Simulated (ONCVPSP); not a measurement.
# Changing the settings of an ONCV potential for Tl, part 2 of 3

One potential is built and tested. Then one design choice at a time is changed, to learn what it costs or gains.

ONCVPSP 4.0.1; first potential BLYP, scalar-relativistic. Earlier steps stand in the parts before.

### 6 Variant: reference 5d10 6s1.5 6p1.5; waves 6p: rc 2.05 bohr, ncon 3, nbas 7, qcut 4.4 1/bohr, 1 …


Contents of Tl.dat:

```
# ATOM AND REFERENCE CONFIGURATION
# atsym  z   nc   nv     iexc    psfile
  Tl 81.00   12    3  -106131      upf
#
#   n    l    f
    1    0    2.00
    2    0    2.00
    2    1    6.00
    3    0    2.00
    3    1    6.00
    3    2   10.00
    4    0    2.00
    4    1    6.00
    4    2   10.00
    4    3   14.00
    5    0    2.00
    5    1    6.00
    5    2   10.00
    6    0    1.50
    6    1    1.50
#
# PSEUDOPOTENTIAL AND OPTIMIZATION
# lmax
    2
#
#   l,   rc,      ep,       ncon, nbas, qcut
    0    2.10    0.00    4    8    2.70
    1    2.05    0.00    3    7    4.40
    2    2.00    0.00    4    8    8.50
#
# LOCAL POTENTIAL
# lloc, lpopt,  rc(5),   dvloc0
    4    5    1.45    6.00
#
# VANDERBILT-KLEINMAN-BYLANDER PROJECTORs
# l, nproj, debl
    0    3    1.40
    1    1    3.10
    2    2    1.50
#
# MODEL CORE CHARGE
# icmod, fcfact, rcfact
    0    0.00    0.00
#
# LOG DERIVATIVE ANALYSIS
# epsh1, epsh2, depsh
   -2.00    5.00    0.02
#
# OUTPUT GRID
# rlmax, drl
    6.00    0.01
#
# TEST CONFIGURATIONS
# ncnf
    4
# nvcnf
#   n    l    f
    3
    5    2   10.00
    6    0    2.00
    6    1    1.00
#
    3
    5    2   10.00
    6    0    2.00
    6    1    0.00
#
    3
    5    2   10.00
    6    0    1.00
    6    1    0.00
#
    3
    5    2   10.00
    6    0    0.00
    6    1    3.00
#
```

Started as:

```
$ oncvpsp.x < Tl.dat > Tl.out
```

The output, Tl.out (without the consistency checks and plot data):

```text
ONCVPSP  (Optimized Norm-Conservinng Vanderbilt PSeudopotential)
scalar-relativistic version 4.0.1

#   n    l    f        energy (Ha)
    1    0    2.00    -3.1474961E+03
    2    0    2.00    -5.6042916E+02
    2    1    6.00    -4.8194029E+02
    3    0    2.00    -1.3378537E+02
    3    1    6.00    -1.1120256E+02
    3    2   10.00    -8.7830332E+01
    4    0    2.00    -2.9874260E+01
    4    1    6.00    -2.2473900E+01
    4    2   10.00    -1.3808588E+01
    4    3   14.00    -4.2193515E+00
    5    0    2.00    -4.8465317E+00
    5    1    6.00    -2.8260435E+00
    5    2   10.00    -5.9602684E-01
    6    0    1.50    -3.7230429E-01
    6    1    1.50    -1.0076370E-01

Reference configufation results
  iterations    30
  all-electron total energy (Ha)   -2.02468611D+04

Begin loop to  construct optimized pseudo wave functions
and semi-local pseudopoentials for all angular momenta

   Wellstate for l =  0  n =  7
     eigenvalue =   1.0277
     asymptotic potential =   1.5277
     half-point radius =  3.4286

   Wellstate for l =  0  n =  8
     eigenvalue =   2.4277
     asymptotic potential =   2.9277
     half-point radius =  3.7988

Calculating optimized projector #   1

 for l=   0

    Fraction of norm inside rc  0.382839
    Optimizing pswf for qcut=   2.70 a_B^-1,  ecut=   3.65 Ha
    Residual kinetic energy error=  1.04D-02 Ha

    Energy error per electron        Cutoff
         Ha          eV             Ha
         0.01000     0.27211        3.75
         0.00100     0.02721       19.76
         0.00010     0.00272       37.18
         0.00001     0.00027       43.44

Calculating optimized projector #   2

 for l=   0

    Fraction of norm inside rc  0.221537
    Optimizing pswf for qcut=   2.70 a_B^-1,  ecut=   3.65 Ha
    Residual kinetic energy error=  6.64D-02 Ha

    Energy error per electron        Cutoff
         Ha          eV             Ha
         0.01000     0.27211        6.05
         0.00100     0.02721       19.44
         0.00010     0.00272       47.92
         0.00001     0.00027       58.10

Calculating optimized projector #   3

 for l=   0

    Fraction of norm inside rc  0.116138
    Optimizing pswf for qcut=   2.70 a_B^-1,  ecut=   3.65 Ha
    Residual kinetic energy error=  2.23D-01 Ha

    Energy error per electron        Cutoff
         Ha          eV             Ha
         0.01000     0.27211       10.63
         0.00100     0.02721       37.07
         0.00010     0.00272       63.37
         0.00001     0.00027       70.83

Calculating optimized projector #   1

 for l=   1

    Fraction of norm inside rc  0.098099
    Optimizing pswf for qcut=   4.39 a_B^-1,  ecut=   9.65 Ha
    Residual kinetic energy error=  9.43D-05 Ha

    Energy error per electron        Cutoff
         Ha          eV             Ha
         0.01000     0.27211        1.01
         0.00100     0.02721        3.99
         0.00010     0.00272        9.41
         0.00001     0.00027       50.31

   Wellstate for l =  2  n =  7
     eigenvalue =   0.9040
     asymptotic potential =   1.4040
     half-point radius =  5.7789

Calculating optimized projector #   1

 for l=   2

    Fraction of norm inside rc  0.871624
    Optimizing pswf for qcut=   8.50 a_B^-1,  ecut=  36.11 Ha
    Residual kinetic energy error=  3.33D-08 Ha

    Energy error per electron        Cutoff
         Ha          eV             Ha
         0.01000     0.27211       18.18
         0.00100     0.02721       22.86
         0.00010     0.00272       26.81
         0.00001     0.00027       29.98

Calculating optimized projector #   2

 for l=   2

    Fraction of norm inside rc  0.066521
    Optimizing pswf for qcut=   8.50 a_B^-1,  ecut=  36.11 Ha
    Residual kinetic energy error=  1.46D-08 Ha

    Energy error per electron        Cutoff
         Ha          eV             Ha
         0.01000     0.27211       14.81
         0.00100     0.02721       20.28
         0.00010     0.00272       24.92
         0.00001     0.00027       28.71

Construct Vanderbilt / Kleinmman-Bylander projectors

B matrix Hermiticity error, ll=   0
   1   2    1.3281E-04
   1   3   -2.3064E-04
   2   3    1.2157E-04

  Orthonormal projector coefficients  7.2822E+01  5.1003E+00  1.3539E+00

B matrix Hermiticity error, ll=   2
   1   2   -1.5496E-04

  Orthonormal projector coefficients -3.4348E+00 -8.5380E-01

Pseudoatom total energy  -49.791184

Diagnostic tests using Vanderbilt-Kleinman-Bylander pseudopotentials
  1 or more projectors used as specified by nproj input data

   l    rcore       rmatch      e in        delta e   norm test  slope test

   0   2.1095213   2.1735710  -0.3723043  -0.0000016   1.0000460   1.0000707
   0   2.1095213   2.1735710   1.0276957   0.0000007   1.0002197   1.0002197
   0   2.1095213   2.1735710   2.4276957   0.0000143   1.0003273   1.0003273

   1   2.0596432   2.1221784  -0.1007637  -0.0000268   0.9998272   1.0002273

   2   2.0109444   2.0720011  -0.5960268  -0.0000059   1.0001440   1.0001495
   2   2.0109444   2.0720011   0.9039732   0.0000087   1.0002478   1.0002478

 Testing for bound ghosts
   n   l    E NL Schr. Eq   E Basis Diag.   E Cutoff

   1   0       -0.372306       -0.370121     78.00

   2   1       -0.100791       -0.071444     35.67

   3   2       -0.596033       -0.595976     85.48

 Testing for highly-localized positive-energy ghosts
       l    <radius>/rc     E Basis Diag.   E Cutoff

       0        0.391177        3.458708     78.00  WARNING - GHOST(+)

       0        0.610296       47.916171     78.00  WARNING - GHOST(+)

       0        0.596305      112.399747     78.00  WARNING - GHOST(+)

Test configuration 0

   n   l     f        eae           eps        diff
   1   0  2.0000-3147.49613437
   2   0  2.0000 -560.42916371
   2   1  6.0000 -481.94028616
   3   0  2.0000 -133.78536521
   3   1  6.0000 -111.20256303
   3   2 10.0000  -87.83033154
   4   0  2.0000  -29.87425974
   4   1  6.0000  -22.47389968
   4   2 10.0000  -13.80858848
   4   3 14.0000   -4.21935146
   5   0  2.0000   -4.84653170
   5   1  6.0000   -2.82604345
   5   2 10.0000   -0.59602684   -0.59603276   -5.92D-06
   6   0  1.5000   -0.37230429   -0.37230591   -1.62D-06
   6   1  1.5000   -0.10076370   -0.10079051   -2.68D-05

    Total energies and differences
      AE_ref= -2.02468611D+04  AE_tst= -2.02468611D+04  dif=  0.00D+00
      PS_ref= -4.97911841D+01  PS_tst= -4.97911841D+01  dif=  3.55D-14
      PSP excitation error= -3.55D-14

Test configuration 1

   n   l     f        eae           eps        diff
   1   0  2.0000-3147.45935030
   2   0  2.0000 -560.39306419
   2   1  6.0000 -481.90420979
   3   0  2.0000 -133.74903128
   3   1  6.0000 -111.16623284
   3   2 10.0000  -87.79405976
   4   0  2.0000  -29.83779654
   4   1  6.0000  -22.43744839
   4   2 10.0000  -13.77217033
   4   3 14.0000   -4.18293640
   5   0  2.0000   -4.81003797
   5   1  6.0000   -2.78953508
   5   2 10.0000   -0.56152582   -0.56144285    8.30D-05
   6   0  2.0000   -0.34846743   -0.34857166   -1.04D-04
   6   1  1.0000   -0.08631724   -0.08640674   -8.95D-05

    Total energies and differences
      AE_ref= -2.02468611D+04  AE_tst= -2.02469946D+04  dif= -1.33D-01
      PS_ref= -4.97911841D+01  PS_tst= -4.99246427D+01  dif= -1.33D-01
      PSP excitation error=  3.41D-05

Test configuration 2

   n   l     f        eae           eps        diff
   1   0  2.0000-3147.72901694
   2   0  2.0000 -560.66176385
   2   1  6.0000 -482.17298623
   3   0  2.0000 -134.01763473
   3   1  6.0000 -111.43484627
   3   2 10.0000  -88.06261342
   4   0  2.0000  -30.10640091
   4   1  6.0000  -22.70605343
   4   2 10.0000  -14.04075391
   4   3 14.0000   -4.45151073
   5   0  2.0000   -5.07868805
   5   1  6.0000   -3.05847680
   5   2 10.0000   -0.82938801   -0.82821777    1.17D-03
   6   0  2.0000   -0.59912118   -0.59912760   -6.42D-06

    Total energies and differences
      AE_ref= -2.02468611D+04  AE_tst= -2.02468039D+04  dif=  5.73D-02
      PS_ref= -4.97911841D+01  PS_tst= -4.97337435D+01  dif=  5.74D-02
      PSP excitation error= -1.66D-04

Test configuration 3

   n   l     f        eae           eps        diff
   1   0  2.0000-3148.12334209
   2   0  2.0000 -561.05274874
   2   1  6.0000 -482.56404659
   3   0  2.0000 -134.40880424
   3   1  6.0000 -111.82602091
   3   2 10.0000  -88.45357898
   4   0  2.0000  -30.49768517
   4   1  6.0000  -23.09728435
   4   2 10.0000  -14.43184228
   4   3 14.0000   -4.84251105
   5   0  2.0000   -5.46916490
   5   1  6.0000   -3.44888151
   5   2 10.0000   -1.21213692   -1.20955643    2.58D-03
   6   0  1.0000   -0.93528157   -0.93464255    6.39D-04

    Total energies and differences
      AE_ref= -2.02468611D+04  AE_tst= -2.02460390D+04  dif=  8.22D-01
      PS_ref= -4.97911841D+01  PS_tst= -4.89688506D+01  dif=  8.22D-01
      PSP excitation error= -1.76D-04

Test configuration 4

   n   l     f        eae           eps        diff
   1   0  2.0000-3147.59563505
   2   0  2.0000 -560.52670096
   2   1  6.0000 -482.03772624
   3   0  2.0000 -133.88365939
   3   1  6.0000 -111.30084178
   3   2 10.0000  -87.92844202
   4   0  2.0000  -29.97294608
   4   1  6.0000  -22.57254327
   4   2 10.0000  -13.90712623
   4   3 14.0000   -4.31786972
   5   0  2.0000   -4.94511998
   5   1  6.0000   -2.92448537
   5   2 10.0000   -0.68813519   -0.68791118    2.24D-04
   6   1  3.0000   -0.13824534   -0.13793016    3.15D-04

    Total energies and differences
      AE_ref= -2.02468611D+04  AE_tst= -2.02464353D+04  dif=  4.26D-01
      PS_ref= -4.97911841D+01  PS_tst= -4.93654480D+01  dif=  4.26D-01
      PSP excitation error=  1.30D-04
```

It took 4 s on 1 thread, shared host.

The tests as a table, with energies relative to 5d10 6s1.5 6p1.5.

| valence configuration | charge | ΔE all-electron (eV) | error AE − PS (meV) |
| --- | --- | --- | --- |
| 5d10 6s2 6p1 | 0 | -3.631 | +0.9 |
| 5d10 6s2 6p0 | +1 | 1.559 | -4.5 |
| 5d10 6s1 6p0 | +2 | 22.372 | -4.8 |
| 5d10 6s0 6p3 | 0 | 11.588 | +3.5 |

With this change the loose cutoff stays at 23 Ha, the largest error in the tests that it solved is -4.8 meV (5d10 6s1 6p0), there is no bound ghost and the phase difference near zero goes from 0.03 to 0.08 rad.

(Continued in part 3 of 3.)
